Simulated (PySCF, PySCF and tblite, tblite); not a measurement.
# C₅H₁₀NOSi−: a path driven as rotation about a bond, and NMR exchange, part 2 of 2

PySCF and tblite. Atoms count from 0.

## Step 8: Shieldings, end: PBE/pcSseg-1 in tetrahydrofuran

The job: settings as JSON, then the geometry in Å.

```
{"job": {"kind": "nmr", "xc": "PBE", "basis": "pcSseg-1", "solvent": "tetrahydrofuran", "pop": false}, "charge": -1, "multiplicity": 1}
C     -1.729148     0.301121     0.830468
C     -0.888259    -0.602279    -0.072958
C     -0.970084    -1.944840     0.419433
N     -1.038109    -2.990683     0.901863
C      0.590343    -0.081180    -0.136488
C      1.505623    -1.172556    -0.711574
O      0.672430     1.025982    -0.899947
Si     0.325333     2.591443    -0.227435
H     -1.454088     1.364699     0.567966
H     -2.795477     0.122918     0.688924
H     -1.477769     0.125669     1.876182
H     -1.265300    -0.558784    -1.103017
H      0.905195     0.119491     0.909771
H      1.174884    -1.435812    -1.715931
H      1.496622    -2.062469    -0.084295
H      2.521641    -0.786701    -0.775696
H      0.994767     3.334511    -1.330566
H      1.378709     2.646598     0.857732
```

The program printed:

```text
coarse grid: 15408 points
cycle   1  E = -615.2177788733  dE =  6.556e-01  |g| = 9.506e-01  |ddm| = 3.889e+00
cycle   2  E = -614.4108365534  dE =  8.069e-01  |g| = 2.150e+00  |ddm| = 5.477e+00
cycle   3  E = -615.3869421098  dE = -9.761e-01  |g| = 3.529e-01  |ddm| = 4.680e+00
cycle   4  E = -615.4133394629  dE = -2.640e-02  |g| = 1.169e-01  |ddm| = 4.735e-01
cycle   5  E = -615.4147885989  dE = -1.449e-03  |g| = 9.087e-02  |ddm| = 1.656e-01
cycle   6  E = -615.4164492153  dE = -1.661e-03  |g| = 2.943e-02  |ddm| = 9.047e-02
cycle   7  E = -615.4166337679  dE = -1.846e-04  |g| = 6.300e-03  |ddm| = 2.967e-02
cycle   8  E = -615.4166427238  dE = -8.956e-06  |g| = 1.235e-03  |ddm| = 8.041e-03
final grid: 143888 points
cycle   9  E = -615.4929317617  dE = -3.489e-05  |g| = 1.773e-02  |ddm| = 5.123e-02
cycle  10  E = -615.4927773919  dE =  1.544e-04  |g| = 3.350e-02  |ddm| = 5.185e-02
cycle  11  E = -615.4929921704  dE = -2.148e-04  |g| = 4.186e-03  |ddm| = 3.949e-02
cycle  12  E = -615.4929958583  dE = -3.688e-06  |g| = 5.555e-04  |ddm| = 6.002e-03
cycle  13  E = -615.4929959283  dE = -7.002e-08  |g| = 1.763e-04  |ddm| = 8.102e-04
cycle  14  E = -615.4929959356  dE = -7.343e-09  |g| = 4.840e-05  |ddm| = 2.405e-04
cycle  15  E = -615.4929959359  dE = -3.304e-10  |g| = 3.018e-05  |ddm| = 5.813e-05
converged SCF energy = -615.4929959359

GIAO shielding tensors (ppm)
atom      isotropic    diamagn.    paramagn.     s11        s22        s33       span
  0 C      155.601     246.980     -91.380    146.800    150.740    169.261     22.461
  1 C      142.105     250.249    -108.144    124.155    136.281    165.878     41.723
  2 C       51.787     260.334    -208.547    -68.446    -60.176    283.983    352.429
  3 N      -13.751     344.869    -358.620   -162.932   -135.621    257.301    420.233
  4 C      100.628     242.708    -142.079     83.601     90.947    127.337     43.736
  5 C      155.750     248.320     -92.569    136.984    149.078    181.189     44.205
  6 O      297.903     395.728     -97.825    199.933    285.620    408.157    208.225
  7 Si     310.039     879.039    -569.000     66.297    344.586    519.234    452.936
  8 H       23.330      25.333      -2.003     15.630     19.873     34.488     18.858
  9 H       30.318      28.589       1.729     26.518     28.216     36.220      9.703
 10 H       30.856      30.375       0.481     28.131     29.595     34.841      6.710
 11 H       29.299      30.658      -1.359     27.420     29.131     31.345      3.925
 12 H       27.906      32.153      -4.247     26.750     27.483     29.486      2.736
 13 H       30.777      30.529       0.248     28.239     29.081     35.010      6.771
 14 H       29.955      31.112      -1.157     25.186     29.755     34.924      9.737
 15 H       30.527      29.980       0.546     26.839     28.551     36.190      9.350
 16 H       25.094      31.316      -6.223     18.420     25.690     31.170     12.750
 17 H       25.133      30.734      -5.601     17.092     26.051     32.257     15.164
```

Wall time 13 s (1 thread of AMD EPYC 9R45, shared host); peak memory 0.85 GiB.

This run: HOMO -2.49 eV, LUMO 0.22 eV.

## Step 9: The path in numbers

The job: settings as JSON, then the geometry in Å.

```
{"job": {"smiles": "C[C@H](C#N)[C@@H](C)O[SiH2-]", "charge": -1, "mult": 1, "motion": "rotation", "what": "crowded single bond", "atoms": [1, 4], "drives": [{"terms": [["t", [0, 1, 4, 5], 0.1111111111111111], ["t", [0, 1, 4, 6], 0.1111111111111111], ["t", [0, 1, 4, 12], 0.1111111111111111], ["t", [2, 1, 4, 5], 0.1111111111111111], ["t", [2, 1, 4, 6], 0.1111111111111111], ["t", [2, 1, 4, 12], 0.1111111111111111], ["t", [11, 1, 4, 5], 0.1111111111111111], ["t", [11, 1, 4, 6], 0.1111111111111111], ["t", [11, 1, 4, 12], 0.1111111111111111]], "by": -120, "n": 8}], "study": "path", "level": {"kind": "nmr", "xc": "PBE", "basis": "pcSseg-1", "solvent": "tetrahydrofuran"}, "fields": [60, 80, 360], "first": 1, "seed": 210, "kind": "path"}, "charge": -1, "multiplicity": 1}
C     -1.664439    -0.087149    -0.379752
C     -0.503248    -0.670884     0.415496
C     -0.468068     0.042418     1.826834
N     -0.964670    -0.364119     2.855315
C      0.852120    -0.423052    -0.233893
C      0.914406    -0.734218    -1.731126
O      1.238298     0.911550    -0.042840
Si     0.666954     1.594952     1.359811
H     -1.845428    -0.628382    -1.312943
H     -2.570332    -0.131847     0.224794
H     -1.461744     0.957968    -0.612944
H     -0.658018    -1.746919     0.562132
H      1.591555    -1.071211     0.277201
H      0.286125    -0.037454    -2.280222
H      0.578552    -1.752909    -1.919798
H      1.937840    -0.624832    -2.088501
H      0.196715     2.911987     0.888803
H      1.864622     1.860418     2.179978
```

The program printed:

```text
stationary points (kcal/mol above the start)
  n  kind          group   xTB      DFT    lowest mode
  0  minimum      C1       0.00     0.00      76.7
  1  saddle       C1      22.97    -2.97     -45.1
  2  minimum      C1      18.22    -3.49      50.8

GFN2-xTB energies: T/K, barrier G, reaction G (kcal/mol), k forward, k back (1/s)
 150.00    21.51    16.07   1.45e-19   3.74e+04
 200.00    21.44    15.92   1.56e-11   3.89e+06
 250.00    21.37    15.76   1.09e-06   6.54e+07
 298.15    21.30    15.60    0.00152   4.12e+08
 350.00    21.23    15.42      0.404   1.72e+09
 400.00    21.17    15.25       22.6   4.87e+09
 500.00    21.07    14.92   6.41e+03   2.13e+10

PBE/pcSseg-1 + D3(BJ), IEF-PCM tetrahydrofuran energies: T/K, barrier G, reaction G (kcal/mol), k forward, k back (1/s)
 150.00    -4.43    -5.64   8.76e+18   5.27e+10
 200.00    -4.49    -5.79   3.39e+17   1.59e+11
 250.00    -4.57    -5.95   5.11e+16    3.2e+11
 298.15    -4.63    -6.11   1.55e+16   5.12e+11
 350.00    -4.70    -6.29   6.29e+15   7.45e+11
 400.00    -4.76    -6.46   3.32e+15   9.86e+11
 500.00    -4.86    -6.79   1.39e+15   1.49e+12
```

Barriers by level (kcal/mol; entropies in cal/(mol K)). Zero-point and thermal terms come from xTB in every row. ΔG‡ leaves symmetry out; the rate counts one path; effective ΔG‡, where given, is the barrier that would give that rate by Eyring's equation alone:

```csv
level,ΔE‡,with zero-point,ΔH‡,ΔS‡,ΔG‡ (298 K),ΔE of reaction,k at 298 K (1/s),effective ΔG‡
GFN2-xTB,22.97,21.60,21.59,1.0,21.30,18.22,0.0015,21.30
"PBE/pcSseg-1 + D3(BJ), IEF-PCM tetrahydrofuran",-2.97,-4.33,-4.34,1.0,-4.63,-3.49,–,–
```

Where the barrier is not positive, the rates in the log have no meaning.

## Step 10: Nudged elastic band

The job: settings as JSON, then the geometry in Å.

```
{"job": {"start": "linear", "steps": 30, "xc": "GFN2-xTB", "basis": "xTB", "kind": "neb"}, "charge": -1, "multiplicity": 1}
C     -1.664439    -0.087149    -0.379752
C     -0.503248    -0.670884     0.415496
C     -0.468068     0.042418     1.826834
N     -0.964670    -0.364119     2.855315
C      0.852120    -0.423052    -0.233893
C      0.914406    -0.734218    -1.731126
O      1.238298     0.911550    -0.042840
Si     0.666954     1.594952     1.359811
H     -1.845428    -0.628382    -1.312943
H     -2.570332    -0.131847     0.224794
H     -1.461744     0.957968    -0.612944
H     -0.658018    -1.746919     0.562132
H      1.591555    -1.071211     0.277201
H      0.286125    -0.037454    -2.280222
H      0.578552    -1.752909    -1.919798
H      1.937840    -0.624832    -2.088501
H      0.196715     2.911987     0.888803
H      1.864622     1.860418     2.179978
```

The program printed:

```text
image   E - E0 / eV
  0       0.0000
  1       0.9837
  2       2.4072
  3       2.8131
  4       2.4913
  5       1.4498
  6       0.7903
```

This input is unsound on purpose: straight-line start of the band.

The run did not converge, so its numbers are no properties of the molecule.

## Step 11: What came out

What follows sums up all 2 parts.

```
                                                      quantity                                                      value
                                            barrier (GFN2-xTB)                                          ΔE‡ 23.0 kcal/mol
xTB's saddle at PBE/pcSseg-1 + D3(BJ), IEF-PCM tetrahydrofuran  -3.0 kcal/mol from the start, -4.3 with zero-point energy
                       stages that failed or stayed incomplete                                                          1
```

What this shows: On the xTB geometries PBE/pcSseg-1 + D3(BJ), IEF-PCM tetrahydrofuran finds no proper saddle: the saddle lies below the start, so these points are not stationary on its surface, or the level is too crude. No rate or coalescence follows from it. Bonds changed along the way.
